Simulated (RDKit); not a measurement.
**C2H5FSi (SMILES C=C(F)[SiH3]) at UFF**

Wanted: a geometry optimisation of C2H5FSi. The job is set up through a Python script.

The calculation is run with RDKit 2026.09.1.

1 further run of the same task is left out (set aside as unsound or not needed).

## Step 1: The system as given

The species is C2H5FSi (9 atoms), meant as a singlet with charge 0. SMILES: `C=C(F)[SiH3]`. The coordinates come from a GFN2-xTB relaxation. The run starts from this shape.

Bond lengths: C1–C2 1.322 Å, C2–F3 1.362 Å, C2–Si4 1.896 Å, C1–H5 1.078 Å, C1–H6 1.073 Å, Si4–H7 1.462 Å, Si4–H8 1.463 Å, Si4–H9 1.463 Å. Some angles: C1–C2–F3 117.9°, C1–C2–Si4 128.9°, F3–C2–Si4 113.2°, C2–C1–H5 122.3°, C2–C1–H6 120.1°, C2–Si4–H7 106.9°, C2–Si4–H8 108.0°, C2–Si4–H9 108.0°, H5–C1–H6 117.6°, H7–Si4–H8 111.7°.

## Step 2: A geometry optimisation at UFF

The input, mol.sdf:

```

     RDKit          3D

  9  8  0  0  0  0  0  0  0  0999 V2000
    0.4196    1.2290   -0.9086 C   0  0  0  0  0  0  0  0  0  0  0  0
    0.6030    0.2412   -0.0496 C   0  0  0  0  0  0  0  0  0  0  0  0
    1.8614    0.0400    0.4312 F   0  0  0  0  0  0  0  0  0  0  0  0
   -0.6665   -0.9846    0.6448 Si  0  0  0  0  0  4  0  0  0  0  0  0
    1.2248    1.8682   -1.2327 H   0  0  0  0  0  0  0  0  0  0  0  0
   -0.5581    1.4200   -1.3083 H   0  0  0  0  0  0  0  0  0  0  0  0
   -1.9535   -0.6529    0.0363 H   0  0  0  0  0  0  0  0  0  0  0  0
   -0.2325   -2.3352    0.2879 H   0  0  0  0  0  0  0  0  0  0  0  0
   -0.6982   -0.8258    2.0990 H   0  0  0  0  0  0  0  0  0  0  0  0
  2  1  2  0
  3  2  1  0
  4  2  1  0
  5  1  1  0
  6  1  1  0
  7  4  1  0
  8  4  1  0
  9  4  1  0
M  END
$$$$
```

The input, run.py:

```python
# UFF minimise with RDKit
import json
import numpy as np
from rdkit import Chem
from rdkit.Chem import AllChem

mol = Chem.MolFromMolFile("mol.sdf", removeHs=False)
symbols = [a.GetSymbol() for a in mol.GetAtoms()]
start = mol.GetConformer().GetPositions().copy()

ff = AllChem.UFFGetMoleculeForceField(mol)
e0 = ff.CalcEnergy()
print(f"start   E = {e0:.5f} kcal/mol")
path, flag, n = [], 1, 0
while flag and n < 2000:
    flag = ff.Minimize(maxIts=20, forceTol=0.0001)
    n += 20
    path.append((n, ff.CalcEnergy(), mol.GetConformer().GetPositions().tolist()))
    print(f"{n:5d}   E = {path[-1][1]:.5f} kcal/mol")
print("converged" if flag == 0 else "iteration limit reached")
final = mol.GetConformer().GetPositions()
for a, p in zip(symbols, final):
    print(f"{a:<2} {p[0]:11.5f} {p[1]:11.5f} {p[2]:11.5f}")
print(f"energy gained {e0 - path[-1][1]:.4f} kcal/mol")
json.dump(dict(symbols=symbols, start=start.tolist(), start_energy=e0, energy=path[-1][1], final=final.tolist(), path=path, success=flag == 0), open("results.json", "w"))
```

On the command line:

```bash
$ python run.py
```

The program printed:

```text
start   E = 5.14221 kcal/mol
   20   E = 1.26572 kcal/mol
   40   E = 1.25810 kcal/mol
   60   E = 1.25806 kcal/mol
   80   E = 1.25806 kcal/mol
converged
C      0.38684     1.18441    -0.88204
C      0.67761     0.21881    -0.00926
F      1.95235     0.07116     0.43613
Si    -0.63017    -0.93018     0.60995
H      1.16693     1.85075    -1.23566
H     -0.62488     1.32119    -1.25175
H     -1.92749    -0.59467     0.00339
H     -0.27057    -2.31155     0.25735
H     -0.73063    -0.81000     2.07189
energy gained 3.8842 kcal/mol
```

It took 0.24 s on 1 thread of Intel Xeon Platinum 8259CL at 2.50GHz (Skylake/Cascade Lake), shared host.

The path in brief:

```
step  energy from the first frame kept (eV)
  20                                 0.0000
  40                                -0.0003
  60                                -0.0003
  80                                -0.0003
```

After the run. Bond lengths: C1–C2 1.334 Å, C2–F3 1.358 Å, C2–Si4 1.848 Å, C1–H5 1.085 Å, C1–H6 1.086 Å, Si4–H7 1.471 Å, Si4–H8 1.470 Å, Si4–H9 1.470 Å. Some angles: C1–C2–F3 119.9°, C1–C2–Si4 121.0°, F3–C2–Si4 119.1°, C2–C1–H5 120.1°, C2–C1–H6 121.1°, C2–Si4–H7 110.1°, C2–Si4–H8 109.3°, C2–Si4–H9 109.3°, H5–C1–H6 118.8°, H7–Si4–H8 109.3°.

## Step 3: What came out

Level: UFF.

| quantity | value |
| --- | --- |
| steric energy (arbitrary zero) | 0.00200 Eh |

What this shows: At the final geometry: Bond lengths: C1–C2 1.334 Å, C2–F3 1.358 Å, C2–Si4 1.848 Å, C1–H5 1.085 Å, C1–H6 1.086 Å, Si4–H7 1.471 Å, Si4–H8 1.470 Å, Si4–H9 1.470 Å. Some angles: C1–C2–F3 119.9°, C1–C2–Si4 121.0°, F3–C2–Si4 119.1°, C2–C1–H5 120.1°, C2–C1–H6 121.1°, C2–Si4–H7 110.1°, C2–Si4–H8 109.3°, C2–Si4–H9 109.3°, H5–C1–H6 118.8°, H7–Si4–H8 109.3°. 
